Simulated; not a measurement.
**BP: a single-point run**

Aim: a sound single-point run of BP. The structure is shown as the input types it. The cell is built on a prototype (rocksalt) and needn't be the phase found in nature.

Program: an electronic-structure code. Level of theory: density functional or hybrid calculation with the settings of its input, plane waves (as first typed). These are calculated values, not measurements.

### 1 The structure to begin with

The structure is cubic, space group Fm-3m (No. 225). The conventional cell has a = 4.311 Å, b = 4.311 Å, c = 4.311 Å, α = 90.00°, β = 90.00°, γ = 90.00°. B (site symmetry m-3m) has 6 P at 2.16 Å as nearest neighbours. Around P (site symmetry m-3m) lie 6 B at 2.16 Å.

Coordinates:

```xyz
2
Lattice="0.0000 2.1554 2.1554 2.1554 0.0000 2.1554 2.1554 2.1554 0.0000" Properties=species:S:1:pos:R:3 pbc="T T T"
B     0.0000    0.0000    0.0000
P     2.1554    2.1554    2.1554
```

### 2 Input and run

input.yaml

```yaml
crystal:
  lattice:
    - [0.0, 2.1554244777, 2.1554244777]
    - [2.1554244777, 0.0, 2.1554244777]
    - [2.1554244777, 2.1554244777, 0.0]
  atoms:
    - { symbol: B, position: [0.0, 0.0, 0.0] }
    - { symbol: P, position: [0.5, 0.5, 0.5] }
kpoints:
  mp_grid: { grid: [2, 4, 6] }
hamiltonian:
  xc: pbe
scf:
  occupations: { method: fermi_dirac, width: 0.02 }
  n_extra_bands: 4
output:
  forces: true
  stress: true
  eigenvalues: true
```

On the command line:

```bash
$ dft run input.yaml --threads 4 --pin off --max-ram 3686MiB --backend cpu --events-out ev --progress --plain --runs-dir out
```

**Question.** How will this run end, and is anything wrong with its input?

The run converged and reported no error, with warnings (symmetry narrowed by mesh). Its log warns: «crystal.symmetry: narrowed to the stabiliser of the k-point mesh — unitary ops 48 → 4; excluded 44 operations that carry a point of the 2×4×6 mesh (shift [0, 0 ...»

In the input, kpoints.mp_grid.grid is [2, 4, 6]. The mesh has lower symmetry than the crystal, so equivalent directions are sampled differently.

To check: set kpoints.mp_grid.grid to [8, 8, 8].

The run behind this (2 atoms in its input) took 0.37 s of wall time on 4 threads (processor not recorded). The program was a development build.
